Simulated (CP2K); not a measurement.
# C2H5AlO (SMILES [CH3][Al]1[CH2][O]1) at revPBE-D3(BJ)/TZV2P-MOLOPT-PBE-GTH (core potential)

What is the energy change on altering one bond length of C2H5AlO at revPBE-D3(BJ)/TZV2P-MOLOPT-PBE-GTH (core potential)? 

The results are computed with CP2K 2026.2.

## (1) The structure to begin with

C2H5AlO: 9 atoms, total charge 0, spin state singlet. SMILES: `[CH3][Al]1[CH2][O]1`. The coordinates come from a PBE0-D4/def2-TZVP relaxation.

Bond lengths: C1–Al2 1.934 Å, Al2–C3 1.883 Å, Al2–O4 1.707 Å, C3–O4 1.488 Å, C1–H5 1.093 Å, C1–H6 1.091 Å, C1–H7 1.094 Å, C3–H8 1.091 Å, C3–H9 1.091 Å. Some angles: C1–Al2–C3 171.7°, C1–Al2–O4 139.6°, C3–Al2–O4 48.7°, Al2–C3–O4 59.5°, Al2–O4–C3 71.8°, Al2–C1–H5 110.3°, Al2–C1–H6 112.2°, Al2–C1–H7 110.1°, Al2–C3–H8 123.8°, Al2–C3–H9 123.8°.

## (2) A single-point energy at revPBE-D3(BJ)/TZV2P-MOLOPT-PBE-GTH (core potential)

Input file molecule.xyz:

```xyz
9

C     -0.670900     1.320200    -1.081500
Al     0.051300    -0.076700     0.044200
C      0.678700    -1.280200     1.349300
O      0.789300    -1.609500    -0.097900
H      0.039700     1.575000    -1.872100
H     -0.900200     2.226000    -0.517500
H     -1.591200     0.976800    -1.562100
H      0.038500    -1.980500     1.887700
H      1.653200    -1.197400     1.832800
```

Input file job.inp:

```
&GLOBAL
  PROJECT job
  RUN_TYPE ENERGY
  PRINT_LEVEL MEDIUM
&END GLOBAL
&FORCE_EVAL
  METHOD QS
  &DFT
    BASIS_SET_FILE_NAME BASIS_MOLOPT_UZH
    POTENTIAL_FILE_NAME POTENTIAL_UZH
    CHARGE 0
    MULTIPLICITY 1
    &QS
      METHOD GPW
      EPS_DEFAULT 1.0E-10
    &END QS
    &MGRID
      CUTOFF 400
      REL_CUTOFF 50
      NGRIDS 4
    &END MGRID
    ! no periodic images
    &POISSON
      PERIODIC NONE
      POISSON_SOLVER MULTIPOLE
    &END POISSON
    ! self-consistent field
    &SCF
      SCF_GUESS ATOMIC
      EPS_SCF 1.0E-06
      MAX_SCF 50
      &OT ON
        MINIMIZER DIIS
        PRECONDITIONER FULL_SINGLE_INVERSE
      &END OT
      &OUTER_SCF
        EPS_SCF 1.0E-06
        MAX_SCF 8
      &END OUTER_SCF
    &END SCF
    &XC
      &XC_FUNCTIONAL
        &PBE
          PARAMETRIZATION REVPBE
        &END PBE
      &END XC_FUNCTIONAL
      &VDW_POTENTIAL
        POTENTIAL_TYPE PAIR_POTENTIAL
        &PAIR_POTENTIAL
          TYPE DFTD3(BJ)
          PARAMETER_FILE_NAME dftd3.dat
          REFERENCE_FUNCTIONAL revPBE
          R_CUTOFF 15
        &END PAIR_POTENTIAL
      &END VDW_POTENTIAL
    &END XC
    &PRINT
      &MOMENTS
        PERIODIC F
        REFERENCE COM
        MAX_MOMENT 1
      &END MOMENTS
      &MO_CUBES
        NLUMO 3
        NHOMO -1
        WRITE_CUBE F
      &END MO_CUBES
      &HIRSHFELD OFF
      &END HIRSHFELD
    &END PRINT
  &END DFT
  &SUBSYS
    &CELL
      ABC [angstrom] 10.2 11.2 10.8
      PERIODIC NONE
    &END CELL
    &TOPOLOGY
      COORD_FILE_NAME molecule.xyz
      COORD_FILE_FORMAT XYZ
      &CENTER_COORDINATES
      &END CENTER_COORDINATES
    &END TOPOLOGY
    &KIND C
      BASIS_SET TZV2P-MOLOPT-PBE-GTH-q4
      POTENTIAL GTH-PBE-q4
    &END KIND
    &KIND Al
      BASIS_SET TZV2P-MOLOPT-PBE-GTH-q3
      POTENTIAL GTH-PBE-q3
    &END KIND
    &KIND O
      BASIS_SET TZV2P-MOLOPT-PBE-GTH-q6
      POTENTIAL GTH-PBE-q6
    &END KIND
    &KIND H
      BASIS_SET TZV2P-MOLOPT-PBE-GTH-q1
      POTENTIAL GTH-PBE-q1
    &END KIND
  &END SUBSYS
&END FORCE_EVAL
```

Run with:

```bash
$ OMP_NUM_THREADS=1 cp2k.psmp job.inp > job.out
```

Output:

```text
CP2K| version string:                                       CP2K version 2026.2
[...]
 GLOBAL| Method name                                                        CP2K
[...]
 GLOBAL| Run type                                                         ENERGY
[...]
 DFT| Spin restricted Kohn-Sham (RKS) calculation                            RKS
 DFT| Multiplicity                                                             1
[...]
 DFT| Charge                                                                   0
[...]
 FUNCTIONAL| PBE:
[...]
 QS| Method:                                                                 GPW
[...]
 QS| Density cutoff [a.u.]:                                                200.0
[...]
 QS| Relative density cutoff [a.u.]:                                        25.0
[...]
                             - Atoms:                                          9
[...]
                             - Spherical basis functions:                    186
[...]
 Number of electrons:                                                         22
[...]
     1 OT DIIS     0.80E-01    1.7     0.10441393       -30.2430772203 -3.02E+01
[...]
    34 OT DIIS     0.80E-01    1.8     0.00000089       -32.4498025694 -2.76E-10
  *** SCF run converged in    34 steps ***
[...]
  Overlap energy of the core charge distribution:               0.00000152710218
  Self energy of the core charge distribution:                -80.87839051415867
  Core Hamiltonian energy:                                     23.91129508077383
  Hartree energy:                                              34.15355528059690
  Exchange-correlation energy:                                 -9.62402910544498
  Dispersion energy:                                           -0.01223483828152
  Total energy:                                               -32.44980256941226
[...]
                     Mulliken Population Analysis
 #  Atom  Element  Kind  Atomic population                           Net charge
       1     C        1          4.131408                             -0.131408
       2     Al       2          2.403152                              0.596848
       3     C        1          3.898902                              0.101098
       4     O        3          6.635244                             -0.635244
       5     H        4          0.992255                              0.007745
       6     H        4          0.988014                              0.011986
       7     H        4          0.994788                              0.005212
       8     H        4          0.978372                              0.021628
       9     H        4          0.977866                              0.022134
 # Total charge                             22.000000                  0.000000
[...]
  Dipole moment [Debye]
    X= -0.1380532E+01 Y=  0.2815997E+01 Z= -0.3860205E+00  Total=      3.1598605
[...]
 HOMO - LUMO gap [eV] :    3.639467
 ENERGY| Total FORCE_EVAL ( QS ) energy [hartree]            -32.449802569412256
[...]
```

It took 64 s on 1 thread of Arm Neoverse V1, shared host; peak memory 0.93 GiB.

## (3) The distorted shape at the same level

Input file gas.inp:

```
&GLOBAL
   PROJECT_NAME gas
   RUN_TYPE ENERGY
   PRINT_LEVEL MEDIUM
&END GLOBAL

&FORCE_EVAL
   METHOD QUICKSTEP
   &DFT
      BASIS_SET_FILE_NAME BASIS_MOLOPT_UZH
      POTENTIAL_FILE_NAME POTENTIAL_UZH
      CHARGE 0
      MULTIPLICITY 1
      # Quickstep
      &QS
         METHOD GPW
         EPS_DEFAULT 1.0E-10
      &END QS
      # plane-wave cutoff in Ry
      &MGRID
         CUTOFF 400
         REL_CUTOFF 50
         NGRIDS 4
      &END MGRID
      # cluster boundary conditions
      &POISSON
         PERIODIC NONE
         POISSON_SOLVER MULTIPOLE
      &END POISSON
      # self-consistent field
      &SCF
         SCF_GUESS ATOMIC
         EPS_SCF 1.0E-06
         MAX_SCF 40
         &OT ON
            MINIMIZER DIIS
            PRECONDITIONER FULL_SINGLE_INVERSE
         &END OT
         &OUTER_SCF
            EPS_SCF 1.0E-06
            MAX_SCF 8
         &END OUTER_SCF
      &END SCF
      # exchange and correlation
      &XC
         &XC_FUNCTIONAL
            &PBE
               PARAMETRIZATION REVPBE
            &END PBE
         &END XC_FUNCTIONAL
         &VDW_POTENTIAL
            POTENTIAL_TYPE PAIR_POTENTIAL
            &PAIR_POTENTIAL
               TYPE DFTD3(BJ)
               PARAMETER_FILE_NAME dftd3.dat
               REFERENCE_FUNCTIONAL revPBE
               R_CUTOFF 15
            &END PAIR_POTENTIAL
         &END VDW_POTENTIAL
      &END XC
      # extra output
      &PRINT
         &MOMENTS
            PERIODIC F
            REFERENCE COM
            MAX_MOMENT 1
         &END MOMENTS
         &MO_CUBES
            NLUMO 5
            NHOMO -1
            WRITE_CUBE F
         &END MO_CUBES
         &HIRSHFELD OFF
         &END HIRSHFELD
      &END PRINT
   &END DFT
   &SUBSYS
      # vacuum box
      &CELL
         ABC [angstrom] 10.2 11.7 10.8
         PERIODIC NONE
      &END CELL
      &COORD
         C     -0.556249     0.867297    -1.363502
         Al     0.165951    -0.529603    -0.237802
         C      0.793351    -1.733103     1.067298
         O      0.903951    -2.062403    -0.379902
         H      0.154351     1.122097    -2.154102
         H     -0.900200     2.226000    -0.517500
         H     -1.476549     0.523897    -1.844102
         H      0.153151    -2.433403     1.605698
         H      1.767851    -1.650303     1.550798
      &END COORD
      &TOPOLOGY
         &CENTER_COORDINATES
         &END CENTER_COORDINATES
      &END TOPOLOGY
      &KIND C
         BASIS_SET TZV2P-MOLOPT-PBE-GTH-q4
         POTENTIAL GTH-PBE-q4
      &END KIND
      &KIND Al
         BASIS_SET TZV2P-MOLOPT-PBE-GTH-q3
         POTENTIAL GTH-PBE-q3
      &END KIND
      &KIND O
         BASIS_SET TZV2P-MOLOPT-PBE-GTH-q6
         POTENTIAL GTH-PBE-q6
      &END KIND
      &KIND H
         BASIS_SET TZV2P-MOLOPT-PBE-GTH-q1
         POTENTIAL GTH-PBE-q1
      &END KIND
   &END SUBSYS
&END FORCE_EVAL
```

Run with:

```bash
$ OMP_NUM_THREADS=1 cp2k.psmp -i gas.inp -o gas.out
```

Output, shortened:

```text
CP2K| version string:                                       CP2K version 2026.2
[...]
 GLOBAL| Method name                                                        CP2K
[...]
 GLOBAL| Run type                                                         ENERGY
[...]
 DFT| Spin restricted Kohn-Sham (RKS) calculation                            RKS
 DFT| Multiplicity                                                             1
[...]
 DFT| Charge                                                                   0
[...]
 FUNCTIONAL| PBE:
[...]
 QS| Method:                                                                 GPW
[...]
 QS| Density cutoff [a.u.]:                                                200.0
[...]
 QS| Relative density cutoff [a.u.]:                                        25.0
[...]
                             - Atoms:                                          9
[...]
                             - Spherical basis functions:                    186
[...]
 Number of electrons:                                                         22
[...]
     1 OT DIIS     0.80E-01    1.8     0.09214273       -29.9631694526 -3.00E+01
[...]
     4 OT DIIS     0.80E-01    1.9     0.00000059       -32.3799602300 -1.57E-10
  *** SCF run converged in     4 steps ***
[...]
  Overlap energy of the core charge distribution:               0.00000121740025
  Self energy of the core charge distribution:                -80.87839051415867
  Core Hamiltonian energy:                                     23.60961913795139
  Hartree energy:                                              34.40101723302435
  Exchange-correlation energy:                                 -9.49874909002956
  Dispersion energy:                                           -0.01345821423108
  Total energy:                                               -32.37996023004332
[...]
                     Mulliken Population Analysis
 #  Atom  Element  Kind  Atomic population                           Net charge
       1     C        1          4.221309                             -0.221309
       2     Al       2          2.408261                              0.591739
       3     C        1          3.897522                              0.102478
[...]
  Dipole moment [Debye]
    X= -0.1276967E+01 Y=  0.2478636E+01 Z= -0.5180855E+00  Total=      2.8359643
[...]
 HOMO - LUMO gap [eV] :    2.939292
 ENERGY| Total FORCE_EVAL ( QS ) energy [hartree]            -32.379960230043324
[...]
```

It took 85 s on 1 thread of Arm Neoverse V1, shared host; peak memory 0.97 GiB.

## (4) Outcome

At revPBE-D3(BJ)/TZV2P-MOLOPT-PBE-GTH (core potential):

| quantity | value |
| --- | --- |
| first shape: total energy | -32.44980 Eh |
| first shape: dipole moment | 3.16 D |
| first shape: HOMO energy | -4.93 eV |
| first shape: LUMO energy | -1.29 eV |
| first shape: HOMO–LUMO gap | 3.64 eV |
| first shape: dispersion energy | -32.12 kJ/mol |
| distorted shape: total energy | -32.37996 Eh |
| distorted shape: dipole moment | 2.84 D |
| distorted shape: HOMO energy | -4.97 eV |
| distorted shape: LUMO energy | -2.03 eV |
| distorted shape: HOMO–LUMO gap | 2.94 eV |
| distorted shape: dispersion energy | -35.33 kJ/mol |
| energy change with the C1–H6 bond stretched from 1.091 to 1.637 Å | 1.901 eV |

**Reading.** With the C1–H6 bond stretched from 1.091 to 1.637 Å the energy rises by 1.90 eV (183 kJ/mol). The first shape isn't relaxed at this level, so the change isn't measured from a minimum.
